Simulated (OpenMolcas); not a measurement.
# S: a chain of runs

Wanted: a series of 9 runs (ROHF/6-31G*, CASSCF(6,4)/6-31G*, CASPT2(6,4)/6-31G*, CASPT2[IPEA 0](6,4)/6-31G*, SC-NEVPT2(6,4)/6-31G*, PC-NEVPT2(6,4)/6-31G*, MC-PDFT[tPBE](6,4)/6-31G*, MC-PDFT[ftPBE](6,4)/6-31G*, and more) of S. 

Program for the calculation: OpenMolcas 26.06.

88 further runs of the same task are left out: 88 set aside as unsound or not needed.

## Step 1: The energy at ROHF/6-31G(d) (spherical functions) (run 1)

The input, coord.xyz:

```xyz
1

S      0.000000     0.000000     0.000000
```

The input, step1.inp:

```
&GATEWAY
 BasLib=$CurrDir
 Coord=coord.xyz
 Basis=6-31Gs
 Group=NoSym

&SEWARD

&SCF
 UHF
 Spin=3
 PrOrbitals=1 2

&RASSCF
 FileOrb=$Project.UnaOrb
 Spin=3
 Nactel=2 0 0
 Inactive=7
 Ras2=2
 OutOrbitals=Canonical
 OrbListing=Nothing
```

The basis set 6-31G* is read from a file made from the Basis Set Exchange's data (not shown).

On the command line:

```bash
export MOLCAS_MEM=1860
pymolcas step1.inp > step1.log
```

The program printed:

```text
--- Start Module: gateway ---
[...]
--- Stop Module: gateway /rc=_RC_ALL_IS_WELL_ ---
[...]
      Basis functions           18
[...]
--- Start Module: scf ---
[...]
       Convergence after  19 Iterations
[...]
::    Total SCF energy                               -397.4746354416
[...]
      Total spin, S                                     1.0018968505
[...]
--- Stop Module: scf /rc=_RC_ALL_IS_WELL_ ---
--- Start Module: rasscf ---
[...]
      Number of active orbitals                  2
[...]
      Spin quantum number                      1.0
[...]
      Active orbitals                            2
[...]
      Number of CSFs                             1
[...]
      Number of root(s) required                 1
[...]
      Convergence after  7 iterations
[...]
      printout of CI-coefficients larger than  0.05 for root  1
      energy=    -397.471071
      conf/sym  11     Coeff  Weight
             1  uu   1.00000 1.00000
      Natural orbitals and occupation numbers for root  1
      sym 1:   1.000000   1.000000
      ************************************************************************************************************************
      *                                                    Final results                                                     *
[...]
::    RASSCF root number  1 Total energy:   -397.47107082
[...]
      Total electronic charge=   16.000000
      Total            charge=   -0.000000
[...]
      Dipole Moment (debye):
      Origin of the operator (angstrom)=    0.0000    0.0000    0.0000
                   X= -1.4209E-13               Y= -6.8487E-14               Z=  1.9471E-13           Total=  2.5058E-13
      Quadrupole Moment (debye*angstrom):
[...]
--- Stop Module: rasscf /rc=_RC_ALL_IS_WELL_ ---
[...]
```

It took 2.4 s on 1 thread of Arm Neoverse V1, shared host; peak memory 0.37 GiB.

## Step 2: The S atom: the energy at CASSCF(6,4)/6-31G(d) (spherical functions) (run 2)

coord.xyz is that of step 1.

The input, step2.inp:

```
* S CASSCF
&GATEWAY
BasLib
$CurrDir
Coord
coord.xyz
Basis
6-31Gs
Group
NoSym
&SEWARD
&RASSCF
FileOrb
$CurrDir/step1.RasOrb
Spin
3
Nactel
6 0 0
Inactive
5
Ras2
4
OrbListing
Nothing
```

The basis set 6-31G* is read from a file made from the Basis Set Exchange's data (not shown).

On the command line:

```bash
export MOLCAS_MEM=1860
pymolcas step2.inp > step2.log
```

The program printed:

```text
--- Start Module: gateway ---
[...]
--- Stop Module: gateway /rc=_RC_ALL_IS_WELL_ ---
--- Start Module: seward ---
[...]
      Basis functions           18
--- Stop Module: seward /rc=_RC_ALL_IS_WELL_ ---
--- Start Module: rasscf ---
[...]
      Number of active orbitals                  4
[...]
      Spin quantum number                      1.0
[...]
      Active orbitals                            4
[...]
      Number of CSFs                             6
[...]
      Number of root(s) required                 1
[...]
 ###    WARNING: Problems in orbital optimization.                           ###
 ###############################################################################
  Warning: In symmetry  1, orbital p=   6 has diagonal density matrix element D(p,p) close to two. (2 - D(p,p))=  4.440892E-16
[...]
 ###    WARNING: Problems in orbital optimization.                           ###
 ###############################################################################
  Warning: In symmetry  1, orbital p=   6 has diagonal density matrix element D(p,p) close to two. (2 - D(p,p))= -1.776357E-15
[...]
 ###    WARNING: Problems in orbital optimization.                           ###
 ###############################################################################
  Warning: In symmetry  1, orbital p=   6 has diagonal density matrix element D(p,p) close to two. (2 - D(p,p))= -8.881784E-16
[...]
      Convergence after  4 iterations
[...]
      printout of CI-coefficients larger than  0.05 for root  1
      energy=    -397.471071
      conf/sym  1111     Coeff  Weight
             1  22uu   1.00000 1.00000
      Natural orbitals and occupation numbers for root  1
      sym 1:   2.000000   2.000000   1.000000   1.000000
      ************************************************************************************************************************
      *                                                    Final results                                                     *
[...]
::    RASSCF root number  1 Total energy:   -397.47107082
[...]
      Total electronic charge=   16.000000
      Total            charge=   -0.000000
[...]
      Dipole Moment (debye):
      Origin of the operator (angstrom)=    0.0000    0.0000    0.0000
                   X= -3.4837E-13               Y= -2.9262E-13               Z=  1.6617E-13           Total=  4.8435E-13
      Quadrupole Moment (debye*angstrom):
[...]
--- Stop Module: rasscf /rc=_RC_ALL_IS_WELL_ ---
[...]
```

It took 1.7 s on 1 thread of Arm Neoverse V1, shared host; peak memory 0.37 GiB.

Runs 3 to 8 aren't shown in full; the table further down has their settings and results.

## Step 3: The S atom: the energy at MRCI(6,4)/6-31G(d) (spherical functions) (run 9)

coord.xyz is that of step 2.

The input, step9.input:

```
&GATEWAY
  BasLib=$CurrDir
  Coord=coord.xyz
  Basis=6-31Gs
  Group=NoSym

&SEWARD

&RASSCF
  FileOrb=$CurrDir/step2.RasOrb
  Spin=3
  Nactel=6 0 0
  Inactive=5
  Ras2=4
  OrbListing=Nothing

&MOTRA
  LumOrb
  Frozen=5

&GUGA
  Electrons=6
  Spin=3
  Inactive=0
  Active=4
  CIAll=1

&MRCI
  SDCI
```

The basis set 6-31G* is read from a file made from the Basis Set Exchange's data (not shown).

On the command line:

```bash
export MOLCAS_MEM=1860
pymolcas step9.input > step9.log
```

The program printed:

```text
--- Start Module: gateway ---
[...]
--- Stop Module: gateway /rc=_RC_ALL_IS_WELL_ ---
[...]
      Basis functions           18
[...]
      Number of active orbitals                  4
[...]
      Spin quantum number                      1.0
[...]
      Active orbitals                            4
[...]
      Number of CSFs                             6
[...]
      Number of root(s) required                 1
[...]
 ###    WARNING: Problems in orbital optimization.                           ###
 ###############################################################################
  Warning: In symmetry  1, orbital p=   6 has diagonal density matrix element D(p,p) close to two. (2 - D(p,p))=  4.440892E-16
[...]
 ###    WARNING: Problems in orbital optimization.                           ###
 ###############################################################################
  Warning: In symmetry  1, orbital p=   6 has diagonal density matrix element D(p,p) close to two. (2 - D(p,p))=  0.000000E+00
[...]
      Convergence after  4 iterations
[...]
      printout of CI-coefficients larger than  0.05 for root  1
      energy=    -397.471071
      conf/sym  1111     Coeff  Weight
             1  22uu   1.00000 1.00000
      Natural orbitals and occupation numbers for root  1
      sym 1:   2.000000   2.000000   1.000000   1.000000
      ************************************************************************************************************************
      *                                                    Final results                                                     *
[...]
::    RASSCF root number  1 Total energy:   -397.47107082
[...]
      Dipole Moment (debye):
      Origin of the operator (angstrom)=    0.0000    0.0000    0.0000
                   X= -5.6909E-14               Y= -6.7507E-14               Z=  1.7810E-13           Total=  1.9878E-13
      Quadrupole Moment (debye*angstrom):
[...]
      *** WARNING: Default frozen orbitals is overwritten by user input.
      *** Default values:   5
[...]
--- Start Module: guga ---
[...]
--- Stop Module: guga /rc=_RC_ALL_IS_WELL_ ---
--- Start Module: mrci ---
[...]
       (But an ACPF correction will be computed)
       USE THE DEFAULT ACPF G-VALUE GFAC=  0.33333333333333331
[...]
                      CI ENERGY:  -397.56682006
[...]
                ACPF CORRECTION:    -0.00299463
[...]
      Total electronic charge=   16.000000
      Total            charge=   -0.000000
[...]
     ACPF CORRECTION:     -0.00299463
[...]
  CI State   1     Total energy:   -397.56682006     QDav:     -0.00456330     QACPF:     -0.00299463
[...]
--- Stop Module: mrci /rc=_RC_ALL_IS_WELL_ ---
[...]
```

It took 1.8 s on 1 thread of Arm Neoverse V1, shared host; peak memory 0.37 GiB.

## Step 4: All runs side by side

| run | level | active rule | inactive | energy (Eh) | dipole moment (D) of the reference | wall time |
| --- | --- | --- | --- | --- | --- | --- |
| 1 | ROHF/6-31G* (spherical functions) | – | – | -397.471071 | 0.00 | 2.4 s |
| 2 | CASSCF(6,4)/6-31G* (spherical functions) | full valence | 5 | -397.471071 | 0.00 | 1.7 s |
| 3 | CASPT2(6,4)/6-31G* (spherical functions) | full valence | 5 | -397.552074 | 0.00 | 1.8 s |
| 4 | CASPT2[IPEA 0](6,4)/6-31G* (spherical functions) | full valence | 5 | -397.557783 | 0.00 | 1.8 s |
| 5 | SC-NEVPT2(6,4)/6-31G* (spherical functions) | full valence | 5 | -397.546065 | 0.00 | 1.8 s |
| 6 | PC-NEVPT2(6,4)/6-31G* (spherical functions) | full valence | 5 | -397.546377 | 0.00 | 1.7 s |
| 7 | MC-PDFT[tPBE](6,4)/6-31G* (spherical functions) | full valence | 5 | -397.897899 | 0.00 | 1.9 s |
| 8 | MC-PDFT[ftPBE](6,4)/6-31G* (spherical functions) | full valence | 5 | -397.979469 | 0.00 | 1.9 s |
| 9 | MRCI(6,4)/6-31G* (spherical functions) | full valence | 5 | -397.566820 | 0.00 | 1.8 s |

## Step 5: Outcome

| quantity | value |
| --- | --- |
| S atom, run 9: total energy | -397.56682 Eh |
| S atom, run 9: dipole moment (CASSCF density) | 0.00 D |

In words: Below the ROHF energy at the same shape and in the same basis (6-31G*): CASSCF(6,4) +0.0 mEh; CASPT2(6,4) -81.0 mEh; CASPT2[IPEA 0](6,4) -86.7 mEh; SC-NEVPT2(6,4) -75.0 mEh; PC-NEVPT2(6,4) -75.3 mEh; MRCI(6,4) -95.7 mEh. Active-space methods hold only the correlation inside their space unless a perturbation or CI step follows. All runs together took 17 s, the longest 2.4 s.
